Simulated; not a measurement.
# ReRu2: one candidate structure, part 3 of 3

Aim: relax ReRu2 from this start, MoSi2 (C11b) type (I4/mmm, No. 139), and see where it ends.

DFT PBE, scalar-relativistic, plane waves, PAW. The steps go on from the part before.

## Step 4: Full relaxation

The input, input.yaml:

```yaml
crystal:
  lattice:
    - [-1.6109533366, 1.6109533366, 4.2055702642]
    - [1.6109533366, -1.6109533366, 4.2055702642]
    - [1.6109533366, 1.6109533366, -4.2055702642]
  atoms:
    - { symbol: Re, position: [0.0, 0.0, 0.0] }
    - { symbol: Ru, position: [0.6610783118, 0.6610783118, 0.0] }
    - { symbol: Ru, position: [0.3389216882, 0.3389216882, 0.0] }
basis:
  ecutwfc: 420
kpoints:
  mp_grid: { grid: [20, 20, 20] }
hamiltonian:
  xc: pbe
scf:
  occupations: { method: gaussian, width: 0.1 }
output:
  forces: true
  stress: true
  eigenvalues: true
relax:
  adjacent_minimum: "off"
  f_tol: 0.01
  max_steps: 80
  cell: { stress_tol: 0.05 }
```

The run is started by

```sh
> dft run input.yaml --threads 1 --pin off --max-ram 2560MiB --backend cpu --events-out ev --progress --plain --runs-dir out
```

The log of the run:

```text
Warning: RAYON_NUM_THREADS=1 ignored (pool sized by the plan → 1); use --threads N
basis.fft_grid_basis auto: the FFT boxes are laid along the combinations [[1, 0, 1], [0, 1, 1], [0, 0, 1]] of the cell's own vectors, 3.222, 3.222 and 4.783 Å long. The dense box has 24×24×32 points. Along the cell's own vectors, as sized, it would have 32×32×32, 1.78 times as many. Of the 16 symmetry operations that the crystal satisfies within crystal.symmetry.tolerance (time reversal apart; of a slab, those that keep its plane) the dense box along the cell's own vectors carries 16, and the one as laid loses 12 of those. basis.fft_grid_basis: typed keeps the cell's own vectors: state it where this run's energies or levels are differenced outside the engine with another run's, or held beside a run that keeps those vectors.
Engine: dft, aarch64-unknown-linux-gnu
Pseudopotentials: kind: paw
Pseudopotential: Re, paw, valence charge 15, recommended cutoff 420 eV (normal), Re.paw
Pseudopotential: Ru, paw, valence charge 16, recommended cutoff 420 eV (normal), Ru.paw
Functional definition: PBE
  parameter kappa = 0.804
  parameter beta = 0.06672455060314922
  exchange = pbe_x(kappa = kappa, mu = beta*pi^2/3)
  correlation = pbe_c(beta = beta)
Crystal: 3 atoms, lattice volume = 43.657 Å³
Basis set: ecut = 420 eV, 851 PW (Γ), FFT grids on a1+a3, a2+a3, a3, exchange–correlation on 48×48×64 points (8 copies of the dense FFT grid, shifted against one another)
Bands: 29, of which v1, the nominal top of the filled ones, is band 24 counted from 1 (23 counted from 0)
Symmetry: 16 space group operations
Space group: I4/mmm (ITA 139), of the structure as read, at distance tolerance 3.5e-5 Å
k-points: 641 of 8000
Non-local potential: Re, projectors of the file, l = 0: 3, l = 1: 2, l = 2: 2, l = 3: 1
Non-local potential: Ru, projectors of the file, l = 0: 3, l = 1: 2, l = 2: 2, l = 3: 1
PAW form: soft (Blöchl's): semilocal exchange-correlation on the pseudo side does not see the compensation charge
PAW one-centre angular grid: Re, 590 points (default); XC on 64 Gauss nodes
PAW one-centre angular grid: Ru, 590 points (default); XC on 64 Gauss nodes
Initial density: superposition of atomic densities (neutral atoms: chi_scale 0, normalization atom), corrected by the library's trained network
Initial wavefunctions: pseudopotential atomic-orbital guess
Functional: x = pbe(κ = 0.804, μ = 0.2195149727645171), c = pbe(β = 0.06672455060314922)
SCF iter   1: F=—  HF=-22624.139667 eV  |F-HF|=—  |Δ(HF+E_count)|=         —  Δρ=9.60e-3  dr2=2.37e-2  ethr=1.77e-3  ⟨swp⟩=4.8  Hψ=65135  notcnv=0
preconditioner: auto → Kerker (q_TF=auto, 2.762 Å⁻¹)  [metal: Δε(μ)=0.001 eV  Ē_g=5.081 eV  σ=0.100 eV  W_gap=0.00  n_scr=14 (ndim 8)  ℏωp=27.0 eV  f_vac=0.000  D(μ)=6.48/eV (n_scr^D=102)]
SCF iter   2: F=—  HF=-22624.139563 eV  |F-HF|=—  |Δ(HF+E_count)|=   1.04e-4  Δρ=4.53e-3  dr2=6.17e-3  ethr=5.04e-5  ⟨swp⟩=1.8  Hψ=29537  notcnv=0
SCF iter   3: F=—  HF=-22624.139233 eV  |F-HF|=—  |Δ(HF+E_count)|=   3.30e-4  Δρ=6.45e-4  dr2=1.42e-4  ethr=1.31e-5  ⟨swp⟩=1.2  Hψ=19293  notcnv=0
SCF iter   4: F=—  HF=-22624.139213 eV  |F-HF|=—  |Δ(HF+E_count)|=   2.06e-5  Δρ=1.39e-4  dr2=8.83e-6  ethr=3.01e-7  ⟨swp⟩=2.3  Hψ=29595  notcnv=0
SCF iter   5: F=—  HF=-22624.139211 eV  |F-HF|=—  |Δ(HF+E_count)|=   1.55e-6  Δρ=3.78e-5  dr2=4.60e-7  ethr=1.88e-8  ⟨swp⟩=2.0  Hψ=27125  notcnv=0
SCF iter   6: F=-22624.139211 eV  HF=-22624.139211 eV  |F-HF|=1.86e-8  |Δ(HF+E_count)|=   1.01e-8  Δρ=1.01e-5  dr2=3.71e-8  ethr=2.13e-10  ⟨swp⟩=5.0  Hψ=69779  notcnv=0
SCF 1 converged in 6 iterations: F = -22624.139211 eV  dr2 = 3.71e-8
relax step   1: F+E_penalty+E_count = -22624.13921118 eV  Δ(F+E_penalty+E_count) = +0.000e0 eV  max|allowed force component| = 3.279e-2 eV/Å  Δτ_max = 0.0000 Å  P = +0.087 GPa  Ω = 43.657 Å³  (6 SCF iters, dr2 threshold 1.00e-7 eV, accepted)
Crystal: 3 atoms, lattice volume = 43.671 Å³
Initial density: handed on by an earlier stage of this run
Initial wavefunctions: those handed on with the density
iter 1 solved again at ethr=8.01e-8 eV; its pass at ethr=3.10e-3 eV (dr2=3.76e-5 eV) is discarded
SCF iter   1: F=—  HF=-22624.139261 eV  |F-HF|=—  |Δ(HF+E_count)|=         —  Δρ=4.20e-4  dr2=2.31e-5  ethr=8.01e-8  ⟨swp⟩=3.0  Hψ=87757  notcnv=0
preconditioner: auto → Kerker (q_TF=auto, 2.762 Å⁻¹)  [metal: Δε(μ)=0.000 eV  Ē_g=5.081 eV  σ=0.100 eV  W_gap=0.00  n_scr=14 (ndim 8)  ℏωp=26.9 eV  f_vac=0.000  D(μ)=6.51/eV (n_scr^D=102)]
SCF iter   2: F=—  HF=-22624.139257 eV  |F-HF|=—  |Δ(HF+E_count)|=   3.69e-6  Δρ=2.13e-4  dr2=6.59e-6  ethr=4.91e-8  ⟨swp⟩=1.0  Hψ=18594  notcnv=0
SCF iter   3: F=—  HF=-22624.139256 eV  |F-HF|=—  |Δ(HF+E_count)|=   5.45e-7  Δρ=3.25e-5  dr2=3.05e-7  ethr=1.40e-8  ⟨swp⟩=2.3  Hψ=31599  notcnv=0
iter 4 did not close the SCF: its close was put off for the readings that it lacked (scf_convergence_deferred on its scf_iter line)
SCF iter   4: F=-22624.139256 eV  HF=-22624.139256 eV  |F-HF|=1.47e-8  |Δ(HF+E_count)|=   7.36e-9  Δρ=5.49e-6  dr2=2.22e-8  ethr=6.48e-10  ⟨swp⟩=1.5  Hψ=22385  notcnv=0
iter 5 did not close the SCF: its close was put off for the readings that it lacked (scf_convergence_deferred on its scf_iter line)
SCF iter   5: F=-22624.139256 eV  HF=-22624.139256 eV  |F-HF|=4.04e-10  |Δ(HF+E_count)|=   3.01e-9  Δρ=1.55e-6  dr2=7.53e-10  ethr=4.73e-11  ⟨swp⟩=2.0  Hψ=24753  notcnv=0
SCF iter   6: F=-22624.139256 eV  HF=-22624.139256 eV  |F-HF|=1.09e-11  |Δ(HF+E_count)|=  1.86e-10  Δρ=3.27e-7  dr2=3.28e-11  ethr=1.60e-12  ⟨swp⟩=1.3  Hψ=53922  notcnv=0
SCF 2 converged in 6 iterations: F = -22624.139256 eV  dr2 = 3.28e-11
relax step   2: F+E_penalty+E_count = -22624.13925637 eV  Δ(F+E_penalty+E_count) = -4.519e-5 eV  max|allowed force component| = 1.967e-2 eV/Å  Δτ_max = 0.0019 Å  P = -0.111 GPa  Ω = 43.671 Å³  energy of the carried Pulay correction = -8.919e-6 eV  (6 SCF iters, dr2 threshold 3.00e-7 eV, accepted)
Crystal: 3 atoms, lattice volume = 43.658 Å³
iter 1 solved again at ethr=1.44e-8 eV; its pass at ethr=3.10e-3 eV (dr2=6.79e-6 eV) is discarded
SCF iter   1: F=—  HF=-22624.139306 eV  |F-HF|=—  |Δ(HF+E_count)|=         —  Δρ=1.60e-4  dr2=4.67e-6  ethr=1.44e-8  ⟨swp⟩=3.0  Hψ=85191  notcnv=0
preconditioner: auto → Kerker (q_TF=auto, 2.762 Å⁻¹)  [metal: Δε(μ)=0.001 eV  Ē_g=5.084 eV  σ=0.100 eV  W_gap=0.00  n_scr=14 (ndim 8)  ℏωp=27.0 eV  f_vac=0.000  D(μ)=6.51/eV (n_scr^D=102)]
SCF iter   2: F=—  HF=-22624.139305 eV  |F-HF|=—  |Δ(HF+E_count)|=   1.43e-6  Δρ=8.41e-5  dr2=1.49e-6  ethr=9.94e-9  ⟨swp⟩=1.0  Hψ=18589  notcnv=0
iter 3 did not close the SCF: its close was put off for the readings that it lacked (scf_convergence_deferred on its scf_iter line)
SCF iter   3: F=-22624.139304 eV  HF=-22624.139304 eV  |F-HF|=2.23e-8  |Δ(HF+E_count)|=   1.32e-7  Δρ=1.09e-5  dr2=4.75e-8  ethr=3.18e-9  ⟨swp⟩=1.0  Hψ=18635  notcnv=0
iter 4 did not close the SCF: its close was put off for the readings that it lacked (scf_convergence_deferred on its scf_iter line)
SCF iter   4: F=-22624.139304 eV  HF=-22624.139304 eV  |F-HF|=1.55e-9  |Δ(HF+E_count)|=   5.37e-9  Δρ=2.15e-6  dr2=2.62e-9  ethr=1.01e-10  ⟨swp⟩=2.4  Hψ=27397  notcnv=0
iter 5 did not close the SCF: its close was put off for the readings that it lacked (scf_convergence_deferred on its scf_iter line)
SCF iter   5: F=-22624.139304 eV  HF=-22624.139304 eV  |F-HF|=5.82e-11  |Δ(HF+E_count)|=  4.44e-10  Δρ=4.17e-7  dr2=1.02e-10  ethr=5.58e-12  ⟨swp⟩=2.1  Hψ=25722  notcnv=0
SCF iter   6: F=-22624.139304 eV  HF=-22624.139304 eV  |F-HF|=7.28e-12  |Δ(HF+E_count)|=  7.28e-12  Δρ=1.22e-7  dr2=3.74e-12  ethr=1.00e-12  ⟨swp⟩=1.3  Hψ=40236  notcnv=0
SCF 3 converged in 6 iterations: F = -22624.139304 eV  dr2 = 3.74e-12
relax step   3: F+E_penalty+E_count = -22624.13930443 eV  Δ(F+E_penalty+E_count) = -4.806e-5 eV  max|allowed force component| = 1.775e-4 eV/Å  Δτ_max = 0.0007 Å  P = +0.013 GPa  Ω = 43.658 Å³  energy of the carried Pulay correction = -9.257e-7 eV  (6 SCF iters, dr2 threshold 2.03e-7 eV, accepted)
Initial wavefunctions: pseudopotential atomic-orbital guess (no wavefunctions were taken with the density)
iter 1 solved again at ethr=7.34e-8 eV; its pass at ethr=3.10e-3 eV (dr2=3.45e-5 eV) is discarded
SCF iter   1: F=—  HF=-22624.139306 eV  |F-HF|=—  |Δ(HF+E_count)|=         —  Δρ=7.96e-6  dr2=1.30e-9  ethr=7.34e-8  ⟨swp⟩=3.0  Hψ=118811  notcnv=0
eigensolver tolerance schedule: the retry pair's looser diagonalisation over-reported the residual by 26571.60 of it (diagonalisation noise at 1.70 of the residual, at the tolerance the schedule requests for it); recorded, not acted on — ethr = c·dr2/N_el stays at c = 1.0e-1
preconditioner: auto → Kerker (q_TF=auto, 2.762 Å⁻¹)  [metal: Δε(μ)=0.000 eV  Ē_g=5.084 eV  σ=0.100 eV  W_gap=0.00  n_scr=14 (ndim 8)  ℏωp=27.0 eV  f_vac=0.000  D(μ)=6.51/eV (n_scr^D=102)]
SCF iter   2: F=—  HF=-22624.139305 eV  |F-HF|=—  |Δ(HF+E_count)|=   1.05e-6  Δρ=4.05e-6  dr2=2.99e-10  ethr=2.76e-12  ⟨swp⟩=3.0  Hψ=47699  notcnv=0
iter 3 did not close the SCF: its close was put off for the readings that it lacked (scf_convergence_deferred on its scf_iter line)
SCF iter   3: F=-22624.139305 eV  HF=-22624.139305 eV  |F-HF|=3.75e-10  |Δ(HF+E_count)|=   1.08e-8  Δρ=8.07e-7  dr2=2.70e-11  ethr=1.00e-12  ⟨swp⟩=1.0  Hψ=18591  notcnv=0
iter 4 did not close the SCF: its close was put off for the readings that it lacked (scf_convergence_deferred on its scf_iter line)
SCF iter   4: F=-22624.139305 eV  HF=-22624.139305 eV  |F-HF|=1.09e-11  |Δ(HF+E_count)|=  3.71e-10  Δρ=1.73e-7  dr2=3.36e-12  ethr=1.00e-12  ⟨swp⟩=1.0  Hψ=18589  notcnv=0
iter 5 did not close the SCF: its close was put off for the readings that it lacked (scf_convergence_deferred on its scf_iter line)
SCF iter   5: F=-22624.139305 eV  HF=-22624.139305 eV  |F-HF|=0.00e0  |Δ(HF+E_count)|=  1.82e-11  Δρ=2.58e-8  dr2=2.15e-13  ethr=1.00e-12  ⟨swp⟩=1.0  Hψ=18589  notcnv=0
iter 6 did not close the SCF: its close was put off for the readings that it lacked (scf_convergence_deferred on its scf_iter line)
SCF iter   6: F=-22624.139305 eV  HF=-22624.139305 eV  |F-HF|=0.00e0  |Δ(HF+E_count)|=  3.64e-12  Δρ=8.43e-9  dr2=2.14e-14  ethr=1.00e-12  ⟨swp⟩=1.0  Hψ=18589  notcnv=0
SCF iter   7: F=-22624.139305 eV  HF=-22624.139305 eV  |F-HF|=3.64e-12  |Δ(HF+E_count)|=  3.64e-12  Δρ=3.19e-9  dr2=3.71e-15  ethr=1.00e-12  ⟨swp⟩=2.0  Hψ=54815  notcnv=0
SCF 4 converged in 7 iterations: F = -22624.139305 eV  dr2 = 3.71e-15
relax step   4: F+E_penalty+E_count = -22624.13930538 eV  Δ(F+E_penalty+E_count) = -9.563e-7 eV  max|allowed force component| = 1.810e-4 eV/Å  Δτ_max = 0.0000 Å  P = +0.013 GPa  Ω = 43.658 Å³  stress off target by 1.74e-2 GPa  SCF on the basis re-selected at this cell (its energy is not comparable with the rows above)  (7 SCF iters)
basis re-selected at this cell: Δ(F+E_penalty+E_count) = -9.563e-7 eV, ΔP = -0.000 GPa vs the last step (what re-selecting the basis moved, of the pressure what is left beyond the Pulay correction that the steps carried, after the strain that the cell walked since its last selection, with what the two solves' SCF thresholds leave and, on support functions, any second-order correction that the steps lacked; it is no measure of the basis error at this ecutwfc). This SCF's stress stands 1.74e-2 GPa from its target on what of the cell is left free (relax.cell.stress_tol is 5.00e-2 GPa) and its largest allowed force component is 1.81e-4 eV/Å (relax.f_tol is 1.00e-2 eV/Å): within both
SCF converged after 7 iterations
Free energy (F): -22624.139305 eV
Harris-Foulkes:  -22624.139305 eV  (|F-HF|=3.64e-12)
Internal energy: -22624.106771 eV  (E = F + TS)
E sigma→0 (E₀):  -22624.123038 eV
Entropy (-TS):   -0.032534 eV (-10.845 meV/atom)
Fermi energy:    22.823482 eV
--- Per-component energies (eV) ---
  E_band       = -222.449634
  E_kinetic    = 1567.332662
  E_local      = -3429.972026  (includes V_loc(G=0)·N_el)
  E_nonlocal   = 736.919722
  E_hartree    = 1135.771147
  E_xc         = -783.639482
  E_vxc        = -780.632227  (∫ρ·V_xc dr)
  E_paw        = -15581.094740  (= ΣΔE_a)
  E_vpaw       = -587.639601  (= ΣTr[D̂ρ^β])
  E_aug_tail   = -0.000458  (compensation charges beyond the density's cutoff)
  E_ewald      = -6269.423596
  E_smearing   = -0.032534  (= −TS)
  E_closure    = 0.000000  (closes the sum)
  Σ components = -22624.139305   (vs F -22624.139305, Δ=0.00e0)
--- Forces (eV/Å), atoms counted from 1 ---
  atom   1  Re    -0.00000000     0.00000000     0.00000000
  atom   2  Ru    -0.00000000    -0.00000000     0.00018097
  atom   3  Ru    -0.00000000    -0.00000000    -0.00018097
  max |Σ_I F_I| component: 6.94e-18 eV/Å
--- Stress (GPa, compression-positive) ---
        0.017419       0.000000       0.000000
        0.000000       0.017419       0.000000
        0.000000       0.000000       0.005490
  P = ⅓ Tr σ = 0.0134 GPa (0.134 kbar)
--- Band table (eV; the first three rows and the last of 641) ---
  k-point 0: bands = ["-57.6693", "-50.0594", "-49.9374", "-20.2398", "-20.1047", "-20.1047", "-20.0439", "-20.0439", "-19.9545", "-19.3583", "-19.3583", "-19.2082", "14.0682", "17.5615", "18.2902", "18.5998", "18.7628", "19.2933", "20.8919", "20.8919", "21.2088", "21.2088", "21.8465", "21.9670", "21.9670", "22.8955", "23.8824", "24.4493", "28.9367"]
  k-point 1: bands = ["-57.6690", "-50.0580", "-49.9383", "-20.2614", "-20.1292", "-20.1079", "-20.0477", "-20.0138", "-19.9237", "-19.3769", "-19.3580", "-19.2099", "14.1702", "17.6005", "18.3072", "18.6023", "18.7716", "19.3096", "20.8601", "20.9448", "20.9721", "21.2564", "21.4954", "21.8191", "22.0138", "23.3791", "23.8597", "24.6308", "29.0553"]
  k-point 2: bands = ["-57.6683", "-50.0540", "-49.9410", "-20.2978", "-20.1692", "-20.1171", "-20.0587", "-19.9580", "-19.8664", "-19.4254", "-19.3574", "-19.2144", "14.4659", "17.7160", "18.3612", "18.5839", "18.7801", "19.3552", "20.5171", "20.6712", "20.7658", "21.3088", "21.3947", "21.6945", "22.1481", "23.7978", "24.0255", "24.9766", "29.4299"]
  k-point 640: bands = ["-57.6690", "-50.0354", "-49.9626", "-20.2704", "-20.2704", "-20.0267", "-19.9886", "-19.8358", "-19.8358", "-19.3975", "-19.3975", "-19.3971", "16.0182", "16.4032", "16.7482", "17.3303", "19.9607", "19.9607", "20.4155", "20.4793", "20.4793", "20.6670", "21.1475", "22.0616", "23.8526", "24.7609", "25.1208", "25.1208", "25.6764"]
--- Relaxed structure (3 steps of the walk, 3 accepted, 1 SCFs on fresh bases) ---
  F+E_penalty+E_count = -22624.13930538 eV   max|allowed force component| = 1.810e-4 eV/Å   (the final SCF, on the basis selected at the relaxed cell)
  cell:  # Å, volume = 43.6581 Å³
    - [-1.6101789192858078, 1.6101789192858078, 4.209757295291235]
    - [1.6101789192858078, -1.6101789192858078, 4.209757295291235]
    - [1.6101789192858078, 1.6101789192858078, -4.209757295291235]
  atoms:
    - { symbol: Re, position: [-1.2890073216880914e-20, -1.28900732168809e-20, 1.6500692467416232e-35] }
    - { symbol: Ru, position: [0.6612266383322053, 0.6612266383322053, -1.4771172320162602e-35] }
    - { symbol: Ru, position: [0.33877336166779476, 0.33877336166779476, -1.5122552466460828e-35] }
```

Run time: 4.3 min. Hardware: 1 thread of Arm Neoverse N1, shared host; peak memory 0.83 GiB.

Relaxation path:

```
step  energy from step 1 (eV/cell)  largest force component (eV/Å)  pressure (GPa)  volume (Å³)
   1                        0.0000                          0.0328            0.09        43.66
   2                        0.0000                          0.0197           -0.11        43.67
   3                       -0.0001                          0.0002            0.01        43.66
   4                       -0.0001                          0.0002            0.01        43.66
```

Step 1 is the start. Step 4 repeats the geometry before it on a plane-wave basis chosen anew for that cell, so its energy need not be comparable with the rows above.

Lengths and angles in the start's conventional setting:

|  | before | after | change |
| --- | --- | --- | --- |
| a (Å) | 3.222 | 3.220 | 0.0 % |
| b (Å) | 3.222 | 3.220 | 0.0 % |
| c (Å) | 8.411 | 8.420 | +0.1 % |
| volume (Å³/atom) | 14.55 | 14.55 | 0.0 % |
| shortest distance (Å) | 2.651 | 2.651 | 0.0 % |
| space group (0.01 Å) | I4/mmm | I4/mmm | same |

Forces and stress were held to the start's 16 operations: a distortion of lower symmetry was not tested.

## Step 5: Changed: dispersion d3bj, mixing.algorithm msr1, mixing.beta 0.1, mixing.ndim 8

The input, input.yaml:

```yaml
crystal:
  lattice:
    - [-1.6101789193, 1.6101789193, 4.2097572953]
    - [1.6101789193, -1.6101789193, 4.2097572953]
    - [1.6101789193, 1.6101789193, -4.2097572953]
  atoms:
    - { symbol: Re, position: [0.0, 0.0, 0.0] }
    - { symbol: Ru, position: [0.6612266383, 0.6612266383, 0.0] }
    - { symbol: Ru, position: [0.3387733617, 0.3387733617, 0.0] }
basis:
  ecutwfc: 420
kpoints:
  mp_grid: { grid: [20, 20, 20] }
hamiltonian:
  xc: pbe
  dispersion: d3bj
scf:
  occupations: { method: gaussian, width: 0.1 }
  mixing: { algorithm: msr1, beta: 0.1, ndim: 8 }
output:
  forces: true
  eigenvalues: true
  stress: true
```

The run is started by

```sh
> dft run input.yaml --threads 1 --pin off --max-ram 2560MiB --backend cpu --events-out ev --progress --plain --runs-dir out
```

The log of the run (excerpt; [...] marks lines left out):

```text
Warning: RAYON_NUM_THREADS=1 ignored (pool sized by the plan → 1); use --threads N
[...]
[... 4 set-up lines as earlier in the session ...]
[...]
Crystal: 3 atoms, lattice volume = 43.658 Å³
[...]
Fermi energy:    22.823453 eV
[...]
--- Forces (eV/Å), atoms counted from 1 ---
  atom   1  Re    -0.00000000     0.00000000    -0.00000000
  atom   2  Ru     0.00000000     0.00000000    -0.00571526
  atom   3  Ru     0.00000000    -0.00000000     0.00571526
[...]
--- Stress (GPa, compression-positive) ---
       -6.952921       0.000000       0.000000
        0.000000      -6.952921       0.000000
        0.000000       0.000000      -6.963639
  P = ⅓ Tr σ = -6.9565 GPa (-69.565 kbar)
--- Band table (eV; the first three rows and the last of 641) ---
[...]
```

It took 59 s on 1 thread of Arm Neoverse N1, shared host; peak memory 0.77 GiB.

```tsv
run	ending	energy change	pressure (GPa)	gap (eV)	force (eV/Å)	cycles	time
step 4	converged	0	0.0	0.00	0.00	-	4.3 min
variant	converged	-608.3 meV/atom (offset of the dispersion model)	-7.0	0.00	0.01	7	59 s
```

Changing the dispersion term and mixing moves the energy by -608.3 meV/atom, and the pressure goes from 0.0 to -7.0 GPa. The dispersion term adds attraction between atoms and pulls the pressure down.

## Step 6: Results

The summary covers parts 1 to 3. Changes of volume or cell count from the first structure of part 1.

Formation energies count from the elements, computed with the same settings in runs not shown here.

| quantity | value |
| --- | --- |
| cell (conventional) | a = 3.220 Å, b = 3.220 Å, c = 8.420 Å, α = 90.00°, β = 90.00°, γ = 90.00° |
| space group | I4/mmm (No. 139) |
| volume | 14.55 Å³/atom |
| gap on the mesh | none (metal) |
| formation energy from the elements | +0.445 eV/atom |

What this shows: The space group stayed I4/mmm, and from the first guess the volume went from 12.95 to 14.55 Å³/atom. The formation energy of +0.44 eV/atom is positive, so the elements lie lower than this structure; another structure of the compound can lie lower. Spin-orbit coupling is left out for Re.
